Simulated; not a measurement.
# BrClH4Sn: reaction (ligand exchange), part 2 of 4

How high is the barrier for the reaction (ligand exchange)? Relax the two ends, then run a nudged elastic band between them. Meant to form: Sn1–Br6, H7–H2; to break: Sn1–H2, H7–Br6. The start is a guess near the saddle point, from which both ends are pulled out.

RKS B3LYP-D4/def2-SVP. The steps go on from the part before.

### 5 A restrained relaxation towards end B

Springs on the bonds that form and break draw the guess towards this end; the thresholds are loose.

Contents of input.yaml:

```yaml
crystal:
  periodic: [false, false, false]
  atoms:
    - { symbol: Sn, position_ang: [0.0, 0.0, 0.0] }
    - { symbol: H, position_ang: [0.0, 0.0, 2.09] }
    - { symbol: Cl, position_ang: [2.2726, 0.0, -0.8025] }
    - { symbol: H, position_ang: [-0.8195, 1.4198, -0.5794] }
    - { symbol: H, position_ang: [-0.8195, -1.4198, -0.5794] }
    - { symbol: Br, position_ang: [1.5157, 2.2857, 0.9113] }
    - { symbol: H, position_ang: [0.5587, 0.8425, 2.145] }
basis:
  gaussian: { orbitals: def2-SVP }
hamiltonian:
  xc: b3lyp
  dispersion: d4
relax:
  f_tol: 0.15
  max_steps: 25
  restrain:
    - { distance: [0, 5], at: 2.59, k: 30.0 }
    - { distance: [6, 1], at: 0.66, k: 30.0 }
    - { distance: [0, 1], at: 2.94, k: 30.0 }
    - { distance: [6, 5], at: 2.75, k: 30.0 }
```

Launch:

```
> dft run input.yaml --threads 2 --pin off --max-ram 3072MiB --backend cpu --events-out ev --progress --plain --runs-dir out
```

Output:

```text
Warning: RAYON_NUM_THREADS=2 ignored (pool sized by the plan → 2); use --threads N
The last accepted step is kept in <dir> (removed where the run ends without a failure and the disk answers)
Engine: dft, aarch64-unknown-linux-gnu
Functional definition: B3LYP
  parameter a0 = 0.2
  parameter ax = 0.72
  parameter ac = 0.81
  exchange = (1 - a0 - ax)*slater_x + ax*b88_x + a0*exact_x
  correlation = (1 - ac)*vwn_rpa_c + ac*lyp_c
1089 factors; integrals over basis functions are off by at most 4.8e-4 eV
mean field evaluation 1: about -88452.2048 eV, gradient 2.3e1 eV
mean field evaluation 2: about -88428.1512 eV, gradient 7.6e1 eV
mean field evaluation 4: about -88454.1280 eV, gradient 4.0e0 eV
mean field evaluation 8: about -88454.1904 eV, gradient 8.9e-2 eV
mean field evaluation 16: about -88454.1904 eV, gradient 7.4e-5 eV
mean field -88454.19041912 eV, -3250.6315414991 hartree, gradient 1.1e-5 eV, S^2 0.000000; 0 other end points of the search recorded, 0 dependent functions left out
the calculation of the forces begins
reference -88454.19068223 eV, -3250.6315511681 hartree; 39, 39 occupied and 57, 57 virtual orbitals, 1089 factors
relax step   1: F+E_penalty+E_count = -88454.53113580 eV  Δ(F+E_penalty+E_count) = +0.000e0 eV  max|allowed force component| = 1.974e0 eV/Å  E_restraint = 19.88767623 eV  max|allowed force component, restraints' pulls added| = 2.599e1 eV/Å  Δτ_max = 0.0000 Å  (29 SCF iters, accepted)
  distance Sn 0 - Br 5 = 2.8900 Å
  distance H 6 - H 1 = 1.0124 Å
  distance Sn 0 - H 1 = 2.0900 Å
  distance H 6 - Br 5 = 2.1262 Å
these checks for a lower state are left out or cut short: starts, cluster_reference, orbital_swaps, neighbouring_geometries, increment
1089 factors; integrals over basis functions are off by at most 4.1e-4 eV
mean field -88454.59497395 eV, -3250.6464086147 hartree, gradient 3.5e-5 eV, S^2 0.000000; 0 other end points of the search recorded, 0 dependent functions left out
the calculation of the forces begins
reference -88454.59523366 eV, -3250.6464181590 hartree; 39, 39 occupied and 57, 57 virtual orbitals, 1089 factors
relax step   2: F+E_penalty+E_count = -88454.90687779 eV  Δ(F+E_penalty+E_count) = -3.757e-1 eV  max|allowed force component| = 1.761e0 eV/Å  E_restraint = 7.38965585 eV  max|allowed force component, restraints' pulls added| = 1.509e1 eV/Å  Δτ_max = 0.1921 Å  (38 SCF iters, accepted)
  distance Sn 0 - Br 5 = 2.8473 Å
  distance H 6 - H 1 = 0.8093 Å
  distance Sn 0 - H 1 = 2.4349 Å
  distance H 6 - Br 5 = 2.3639 Å
these checks for a lower state are left out or cut short: starts, cluster_reference, orbital_swaps, neighbouring_geometries, increment
1089 factors; integrals over basis functions are off by at most 2.9e-4 eV
mean field evaluation 32: about -88454.8936 eV, gradient 3.4e-4 eV
mean field -88454.89359811 eV, -3250.6573828501 hartree, gradient 2.5e-5 eV, S^2 0.000000; 0 other end points of the search recorded, 0 dependent functions left out
the calculation of the forces begins
reference -88454.89385482 eV, -3250.6573922843 hartree; 39, 39 occupied and 57, 57 virtual orbitals, 1089 factors
relax step   3: F+E_penalty+E_count = -88455.19948173 eV  Δ(F+E_penalty+E_count) = -2.926e-1 eV  max|allowed force component| = 2.911e0 eV/Å  E_restraint = 1.08307687 eV  max|allowed force component, restraints' pulls added| = 6.353e0 eV/Å  Δτ_max = 0.1946 Å  (34 SCF iters, accepted)
  distance Sn 0 - Br 5 = 2.7246 Å
  distance H 6 - H 1 = 0.6890 Å
  distance Sn 0 - H 1 = 2.7478 Å
  distance H 6 - Br 5 = 2.6223 Å
these checks for a lower state are left out or cut short: starts, cluster_reference, orbital_swaps, neighbouring_geometries, increment
1089 factors; integrals over basis functions are off by at most 2.8e-4 eV
mean field -88455.67408697 eV, -3250.6860652868 hartree, gradient 7.4e-6 eV, S^2 0.000000; 0 other end points of the search recorded, 0 dependent functions left out
the calculation of the forces begins
reference -88455.67434751 eV, -3250.6860748616 hartree; 39, 39 occupied and 57, 57 virtual orbitals, 1089 factors
relax step   4: F+E_penalty+E_count = -88455.96996581 eV  Δ(F+E_penalty+E_count) = -7.705e-1 eV  max|allowed force component| = 2.686e0 eV/Å  E_restraint = 0.05334670 eV  max|allowed force component, restraints' pulls added| = 2.017e0 eV/Å  Δτ_max = 0.1947 Å  (29 SCF iters, accepted)
  distance Sn 0 - Br 5 = 2.6255 Å
  distance H 6 - H 1 = 0.6906 Å
  distance Sn 0 - H 1 = 2.9166 Å
  distance H 6 - Br 5 = 2.7215 Å
these checks for a lower state are left out or cut short: starts, cluster_reference, orbital_swaps, neighbouring_geometries, increment
1089 factors; integrals over basis functions are off by at most 2.9e-4 eV
mean field -88456.24670285 eV, -3250.7071085321 hartree, gradient 1.5e-5 eV, S^2 0.000000; 0 other end points of the search recorded, 0 dependent functions left out
the calculation of the forces begins
reference -88456.24696798 eV, -3250.7071182757 hartree; 39, 39 occupied and 57, 57 virtual orbitals, 1089 factors
relax step   5: F+E_penalty+E_count = -88456.53639230 eV  Δ(F+E_penalty+E_count) = -5.664e-1 eV  max|allowed force component| = 1.961e0 eV/Å  E_restraint = 0.03820038 eV  max|allowed force component, restraints' pulls added| = 7.370e-1 eV/Å  Δτ_max = 0.1946 Å  (28 SCF iters, accepted)
  distance Sn 0 - Br 5 = 2.5962 Å
  distance H 6 - H 1 = 0.7075 Å
  distance Sn 0 - H 1 = 2.9534 Å
  distance H 6 - Br 5 = 2.7415 Å
these checks for a lower state are left out or cut short: starts, cluster_reference, orbital_swaps, neighbouring_geometries, increment
1089 factors; integrals over basis functions are off by at most 2.9e-4 eV
mean field -88456.63341075 eV, -3250.7213197853 hartree, gradient 1.3e-5 eV, S^2 0.000000; 0 other end points of the search recorded, 0 dependent functions left out
the calculation of the forces begins
reference -88456.63367548 eV, -3250.7213295141 hartree; 39, 39 occupied and 57, 57 virtual orbitals, 1089 factors
relax step   6: F+E_penalty+E_count = -88456.91941427 eV  Δ(F+E_penalty+E_count) = -3.830e-1 eV  max|allowed force component| = 1.324e0 eV/Å  E_restraint = 0.06476158 eV  max|allowed force component, restraints' pulls added| = 5.577e-1 eV/Å  Δτ_max = 0.1923 Å  (28 SCF iters, accepted)
  distance Sn 0 - Br 5 = 2.5860 Å
  distance H 6 - H 1 = 0.7242 Å
  distance Sn 0 - H 1 = 2.9529 Å
  distance H 6 - Br 5 = 2.7461 Å
these checks for a lower state are left out or cut short: starts, cluster_reference, orbital_swaps, neighbouring_geometries, increment
1089 factors; integrals over basis functions are off by at most 2.8e-4 eV
mean field -88456.93298965 eV, -3250.7323291071 hartree, gradient 2.6e-5 eV, S^2 0.000000; 0 other end points of the search recorded, 0 dependent functions left out
the calculation of the forces begins
reference -88456.93325161 eV, -3250.7323387338 hartree; 39, 39 occupied and 57, 57 virtual orbitals, 1089 factors
relax step   7: F+E_penalty+E_count = -88457.21705581 eV  Δ(F+E_penalty+E_count) = -2.976e-1 eV  max|allowed force component| = 1.301e0 eV/Å  E_restraint = 0.06519794 eV  max|allowed force component, restraints' pulls added| = 5.260e-1 eV/Å  Δτ_max = 0.1997 Å  (28 SCF iters, accepted)
  distance Sn 0 - Br 5 = 2.5821 Å
  distance H 6 - H 1 = 0.7238 Å
  distance Sn 0 - H 1 = 2.9544 Å
  distance H 6 - Br 5 = 2.7465 Å
these checks for a lower state are left out or cut short: starts, cluster_reference, orbital_swaps, neighbouring_geometries, increment
1089 factors; integrals over basis functions are off by at most 2.8e-4 eV
mean field evaluation 64: about -88457.1366 eV, gradient 6.8e-2 eV
mean field -88457.14984357 eV, -3250.7402983417 hartree, gradient 2.1e-5 eV, S^2 0.000000; 0 other end points of the search recorded, 0 dependent functions left out
the calculation of the forces begins
reference -88457.15010545 eV, -3250.7403079655 hartree; 39, 39 occupied and 57, 57 virtual orbitals, 1089 factors
relax step   8: F+E_penalty+E_count = -88457.43152269 eV  Δ(F+E_penalty+E_count) = -2.145e-1 eV  max|allowed force component| = 1.198e0 eV/Å  E_restraint = 0.06810205 eV  max|allowed force component, restraints' pulls added| = 6.424e-1 eV/Å  Δτ_max = 0.1985 Å  (28 SCF iters, accepted)
  distance Sn 0 - Br 5 = 2.5775 Å
  distance H 6 - H 1 = 0.7257 Å
  distance Sn 0 - H 1 = 2.9478 Å
  distance H 6 - Br 5 = 2.7474 Å
these checks for a lower state are left out or cut short: starts, cluster_reference, orbital_swaps, neighbouring_geometries, increment
1089 factors; integrals over basis functions are off by at most 2.9e-4 eV
mean field -88457.28909785 eV, -3250.7454158421 hartree, gradient 1.4e-5 eV, S^2 0.000000; 0 other end points of the search recorded, 0 dependent functions left out
the calculation of the forces begins
reference -88457.28936076 eV, -3250.7454255038 hartree; 39, 39 occupied and 57, 57 virtual orbitals, 1089 factors
relax step   9: F+E_penalty+E_count = -88457.56673217 eV  Δ(F+E_penalty+E_count) = -1.352e-1 eV  max|allowed force component| = 1.294e0 eV/Å  E_restraint = 0.06402812 eV  max|allowed force component, restraints' pulls added| = 3.664e-1 eV/Å  Δτ_max = 0.2000 Å  (27 SCF iters, accepted)
  distance Sn 0 - Br 5 = 2.5722 Å
  distance H 6 - H 1 = 0.7219 Å
  distance Sn 0 - H 1 = 2.9508 Å
  distance H 6 - Br 5 = 2.7499 Å
these checks for a lower state are left out or cut short: starts, cluster_reference, orbital_swaps, neighbouring_geometries, increment
1089 factors; integrals over basis functions are off by at most 4.6e-4 eV
mean field -88457.31370074 eV, -3250.7463199813 hartree, gradient 1.6e-5 eV, S^2 0.000000; 0 other end points of the search recorded, 0 dependent functions left out
the calculation of the forces begins
reference -88457.31396252 eV, -3250.7463296016 hartree; 39, 39 occupied and 57, 57 virtual orbitals, 1089 factors
relax step  10: F+E_penalty+E_count = -88457.59023703 eV  Δ(F+E_penalty+E_count) = -2.350e-2 eV  max|allowed force component| = 1.444e0 eV/Å  E_restraint = 0.05748964 eV  max|allowed force component, restraints' pulls added| = 6.486e-2 eV/Å  Δτ_max = 0.2000 Å  (26 SCF iters, accepted)
  distance Sn 0 - Br 5 = 2.5697 Å
  distance H 6 - H 1 = 0.7171 Å
  distance Sn 0 - H 1 = 2.9518 Å
  distance H 6 - Br 5 = 2.7546 Å
1089 factors; integrals over basis functions are off by at most 4.6e-4 eV
mean field evaluation 96: about -88457.3137 eV, gradient 1.6e-3 eV
mean field -88457.31370074 eV, -3250.7463199813 hartree, gradient 1.6e-5 eV, S^2 0.000000; 1 other end points of the search recorded, 0 dependent functions left out
the calculation of the forces begins
reference -88457.31396252 eV, -3250.7463296016 hartree; 39, 39 occupied and 57, 57 virtual orbitals, 1089 factors
Total energy: -88457.59049881 eV, -3250.7564921230 hartree
Atom 0 at     0.313844     0.499823    -0.415255 Å, force     0.257023     0.555670     0.089491 eV/Å
Atom 1 at    -0.121548    -0.205913     2.417657 Å, force    -0.784356    -1.443614    -0.424839 eV/Å
Atom 2 at     2.107637    -0.329213    -1.707007 Å, force    -0.000834     0.010416    -0.023433 eV/Å
Atom 3 at    -0.786052     1.309980    -1.445968 Å, force     0.031828    -0.004137    -0.030988 eV/Å
Atom 4 at    -0.291600    -0.812516     0.479729 Å, force    -0.014467    -0.064864    -0.023452 eV/Å
Atom 5 at     1.300562     2.303943     1.125868 Å, force    -0.169502    -0.331470    -0.471779 eV/Å
Atom 6 at     0.185156     0.362096     2.729977 Å, force     0.680308     1.277998     0.885001 eV/Å
Dipole moment:    -0.518492    -0.167403    -0.019582 e Å
```

Wall time 29 s (2 threads of Arm Neoverse V2, shared host); peak memory 0.23 GiB.

The steps of the relaxation:

| step | energy from step 1 (eV) | largest force component (eV/Å) |
| --- | --- | --- |
| 1 | 0.0000 | 1.9743 |
| 2 | -0.3757 | 1.7613 |
| 3 | -0.6683 | 2.9110 |
| 4 | -1.4388 | 2.6864 |
| 5 | -2.0053 | 1.9607 |
| 6 | -2.3883 | 1.3237 |
| 7 | -2.6859 | 1.3014 |
| 8 | -2.9004 | 1.1978 |
| 9 | -3.0356 | 1.2944 |
| 10 | -3.0591 | 1.4436 |

Step 1 is the start. Energies and forces in the table leave out the springs, which the log lists apart; the run stops on the force with the springs' pull added.

After: Bond lengths: Sn1–Cl3 2.361 Å, Sn1–H4 1.711 Å, Sn1–H5 1.700 Å, Sn1–Br6 2.570 Å, H2–H7 0.717 Å. Angles: Cl3–Sn1–H4 109.0°, Cl3–Sn1–H5 106.7°, Cl3–Sn1–Br6 106.4°, H4–Sn1–H5 117.0°, H4–Sn1–Br6 106.0°, H5–Sn1–Br6 111.3°.

Pairs that crossed the distance rule for bonds on the way: came closer H2–H7.

(Continued in part 3 of 4.)
